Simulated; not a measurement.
# doublet ClIn+ at 6 levels

We compute a comparison of 6 runs (U-wB97X/STO-3G, UCAM-B3LYP/STO-3G, UPBE/STO-3G, USVWN5/STO-3G, UCCSDTQ/STO-3G, UCCSD/STO-3G) of doublet ClIn+. 

The results are computed with an electronic-structure code.

### Step 1. Starting point

ClIn+: 2 atoms, total charge +1, spin state doublet. As SMILES of the parent species, `[Cl][In]`. The coordinates come from a PBE0-D4/def2-TZVP relaxation. That shape belongs to the parent species and isn't relaxed for this state.

Bond lengths: Cl1–In2 2.414 Å.

### Step 2. A single-point energy at U-wB97X/STO-3G (run 1)

Input file in.yaml:

```yaml
crystal:
  periodic: [false, false, false]
  atoms:
    - {symbol: Cl, position_ang: [0.000000, -0.000000, -0.013930]}
    - {symbol: In, position_ang: [-0.000000, 0.000000, 2.399590]}
basis:
  gaussian: {orbitals: STO-3G}
hamiltonian: {xc: {name: wB97X}}
total_charge: 1
accuracy: high
magnetization: {spin_polarized: true, initial_magnetization: 1}
```

Run with:

```sh
dft run in.yaml --threads 1 --pin off --max-ram 3480MiB --events-out events.jsonl --progress --plain --runs-dir runs
```

Output:

```text
Warning: RAYON_NUM_THREADS=1 ignored (pool sized by the plan → 1); use --threads N
Functional definition: wB97X
  name "wB97X"
  parameter omega = 0.3/bohr
  parameter cx = 0.157706
  parameter cx1 = 0.726479
  parameter cx2 = 1.04760
  parameter cx3 = -5.70635
  parameter cx4 = 13.2794
  parameter css1 = -4.33879
  parameter css2 = 18.2308
  parameter css3 = -31.7430
  parameter css4 = 17.2901
  parameter cos1 = 2.37031
  parameter cos2 = -11.3995
  parameter cos3 = 6.58405
  parameter cos4 = -3.78132
  exchange = spin_sum(e_x_unif_sr(omega)*poly(b97_u_x, 1 - cx, cx1, cx2, cx3, cx4)) + cx*exact_x_sr(omega)
      + exact_x_lr(omega)
  correlation = spin_sum(e_c_pw_same_spin*poly(b97_u_same, 1, css1, css2, css3, css4))
      + integral(e_c_pw_opposite_spin*poly(b97_u_opposite, 1, cos1, cos2, cos3, cos4))
635 factors; integrals over basis functions are off by at most 1.2e-8 eV
130 factors; integrals over basis functions are off by at most 6.2e-10 eV
mean field evaluation 1: about -167074.5571 eV, gradient 1.2e1 eV
mean field evaluation 2: about -167077.3169 eV, gradient 7.5e0 eV
mean field evaluation 4: about -167078.0200 eV, gradient 3.0e-1 eV
mean field evaluation 8: about -167077.9905 eV, gradient 1.9e-2 eV
mean field evaluation 16: about -167077.9905 eV, gradient 1.1e-5 eV
mean field -167077.99052124 eV, -6140.0029021260 hartree, gradient 5.0e-8 eV, S^2 0.756030; 0 other end points of the search recorded, 0 dependent functions left out
reference -167077.99052025 eV, -6140.0029020898 hartree; 33, 32 occupied and 3, 4 virtual orbitals, 635 factors
Total energy: -167077.99052025 eV, -6140.0029020898 hartree
```

Run time: 4.5 s. Hardware: 1 thread of AMD EPYC 9R45 (Zen 5), shared host; peak memory 0.42 GiB.

### Step 3. The energy at UCAM-B3LYP/STO-3G (run 2)

Input file run.yaml:

```yaml
crystal:
  periodic: [false, false, false]
  atoms:
    - {symbol: Cl, position_ang: [0.000000, -0.000000, -0.013930]}
    - {symbol: In, position_ang: [-0.000000, 0.000000, 2.399590]}
basis:
  gaussian:
    orbitals: STO-3G
total_charge: 1
magnetization:
  spin_polarized: true
  initial_magnetization: 1
hamiltonian:
  xc: {name: CAM-B3LYP}
accuracy: high
```

Run with:

```sh
dft run run.yaml --threads 1 --pin off --max-ram 3480MiB --events-out events.jsonl --progress --plain --runs-dir runs
```

Output:

```text
Warning: RAYON_NUM_THREADS=1 ignored (pool sized by the plan → 1); use --threads N
Functional definition: CAM-B3LYP
  name "CAM-B3LYP"
  parameter alpha = 0.19
  parameter beta = 0.46
  parameter omega = 0.33/bohr
  parameter ac = 0.81
  exchange = (1 - alpha - beta)*b88_x + beta*b88_x_sr(omega) + alpha*exact_x + beta*exact_x_lr(omega)
  correlation = (1 - ac)*vwn5_c + ac*lyp_c
635 factors; integrals over basis functions are off by at most 1.2e-8 eV
132 factors; integrals over basis functions are off by at most 1.2e-9 eV
mean field evaluation 1: about -167074.0320 eV, gradient 1.3e1 eV
mean field evaluation 2: about -167061.1188 eV, gradient 4.0e1 eV
mean field evaluation 4: about -167077.9760 eV, gradient 4.2e-1 eV
mean field evaluation 8: about -167077.9817 eV, gradient 1.8e-2 eV
mean field evaluation 16: about -167077.9817 eV, gradient 7.8e-7 eV
mean field -167077.98172435 eV, -6140.0025788463 hartree, gradient 1.9e-8 eV, S^2 0.755296; 0 other end points of the search recorded, 0 dependent functions left out
reference -167077.98173673 eV, -6140.0025793014 hartree; 33, 32 occupied and 3, 4 virtual orbitals, 635 factors
Total energy: -167077.98173673 eV, -6140.0025793014 hartree
```

It took 1.3 s on 1 thread of AMD EPYC 9R45 (Zen 5), shared host; peak memory 0.2 GiB.

Run 3 isn't shown in full; the table further down has it.

### Step 4. A single-point energy at USVWN5/STO-3G (run 4)

Input file job.yaml:

```yaml
crystal:
  periodic: [false, false, false]
  atoms:
    - symbol: Cl
      position_ang: [0.000000, -0.000000, -0.013930]
    - symbol: In
      position_ang: [-0.000000, 0.000000, 2.399590]
basis:
  gaussian:
    orbitals: STO-3G
hamiltonian:
  xc: {name: SVWN5}
magnetization:
  spin_polarized: true
  initial_magnetization: 1
accuracy: high
total_charge: 1
```

Run with:

```sh
dft run job.yaml --threads 1 --pin off --max-ram 3480MiB --events-out events.jsonl --progress --plain --runs-dir runs
```

Output:

```text
Warning: RAYON_NUM_THREADS=1 ignored (pool sized by the plan → 1); use --threads N
Functional definition: SVWN5
  name "SVWN5"
  exchange = slater_x
  correlation = vwn5_c
635 factors; integrals over basis functions are off by at most 1.2e-8 eV
mean field evaluation 1: about -166866.6319 eV, gradient 2.3e1 eV
mean field evaluation 2: about -166716.4989 eV, gradient 8.6e1 eV
mean field evaluation 4: about -166878.6660 eV, gradient 6.6e0 eV
mean field evaluation 8: about -166879.1497 eV, gradient 9.5e-2 eV
mean field evaluation 16: about -166879.1499 eV, gradient 8.0e-7 eV
mean field evaluation 32: about -166876.7952 eV, gradient 5.0e0 eV
mean field -166879.14990470 eV, -6132.6956442474 hartree, gradient 7.4e-9 eV, S^2 0.752092; 3 other end points of the search recorded, 0 dependent functions left out
reference -166879.14990632 eV, -6132.6956443068 hartree; 33, 32 occupied and 3, 4 virtual orbitals, 635 factors
Total energy: -166879.14990632 eV, -6132.6956443068 hartree
```

Wall time 0.8 s (1 thread of AMD EPYC 9R45 (Zen 5), shared host).

Run 5 isn't shown in full; the table further down has it.

### Step 5. The energy at UCCSD/STO-3G (run 6)

Input file job.yaml:

```yaml
crystal:
  periodic: [false, false, false]
  atoms:
    - {symbol: Cl, position_ang: [0.000000, -0.000000, -0.013930]}
    - {symbol: In, position_ang: [-0.000000, 0.000000, 2.399590]}
basis:
  gaussian:
    orbitals: STO-3G
total_charge: 1
magnetization:
  spin_polarized: true
  initial_magnetization: 1
correlation:
  method: ccsd
  frozen_orbitals: {Cl: 5, In: 18}
accuracy: high
scf:
  omitted_lower_state_checks: [cluster_reference, increment]
```

Run with:

```sh
dft run job.yaml --threads 1 --pin off --max-ram 3480MiB --events-out events.jsonl --progress --plain --runs-dir runs
```

Output, shortened:

```text
Warning: RAYON_NUM_THREADS=1 ignored (pool sized by the plan → 1); use --threads N
Functional definition: HF
  name "HF"
[...]
635 factors; integrals over basis functions are off by at most 1.2e-8 eV
[...]
mean field -167005.22284776 eV, -6137.3287394493 hartree, gradient 1.1e-8 eV, S^2 0.761294; 3 other end points of the search recorded, 0 dependent functions left out
23 core orbitals not correlated: weight in the atoms' cores, before any rotation towards them, 1.000 or more for the frozen orbitals, at most 0.000 for the correlated occupied ones
reference -167005.22284776 eV, -6137.3287394493 hartree; 10, 9 occupied and 3, 4 virtual orbitals, 635 factors
second order -0.46040951 eV of doubles, -0.00000000 eV of singles
cycle   1  -0.54886713 eV  change   -8.8e-2 eV  update   6.6e-2
[...]
cycle  21  -0.69235613 eV  change   -1.8e-9 eV  update   1.6e-9
Total energy: -167005.91520389 eV, -6137.3541830677 hartree
Checks for a lower state left out: cluster_reference, increment
```

It took 0.66 s on 1 thread of AMD EPYC 9R45 (Zen 5), shared host; peak memory 0.14 GiB.

### Step 6. Overview of the runs

```csv
run,level,frozen core orbitals,energy (Eh),⟨S²⟩,wall time
1,U-wB97X/STO-3G,–,-6140.002902,0.756,4.5 s
2,UCAM-B3LYP/STO-3G,–,-6140.002579,0.755,1.3 s
3,UPBE/STO-3G,–,-6139.038899,0.752,1.4 s
4,USVWN5/STO-3G,–,-6132.695644,0.752,0.8 s
5,UCCSDTQ/STO-3G,23,-6137.356641,0.761,58 s
6,UCCSD/STO-3G,23,-6137.354183,0.761,0.66 s
```

### Step 7. Summary of results

| quantity | value |
| --- | --- |
| run 6: total energy | -6137.35418 Eh |
| run 6: correlation energy (23 core orbitals frozen) | -25.4 mEh |
| run 6: ⟨S²⟩ | 0.761 |
| run 6: T1 diagnostic | 0.018 |

What this shows: Totals of different functionals can't be ranked against each other. All runs together took 67 s, the longest 58 s.
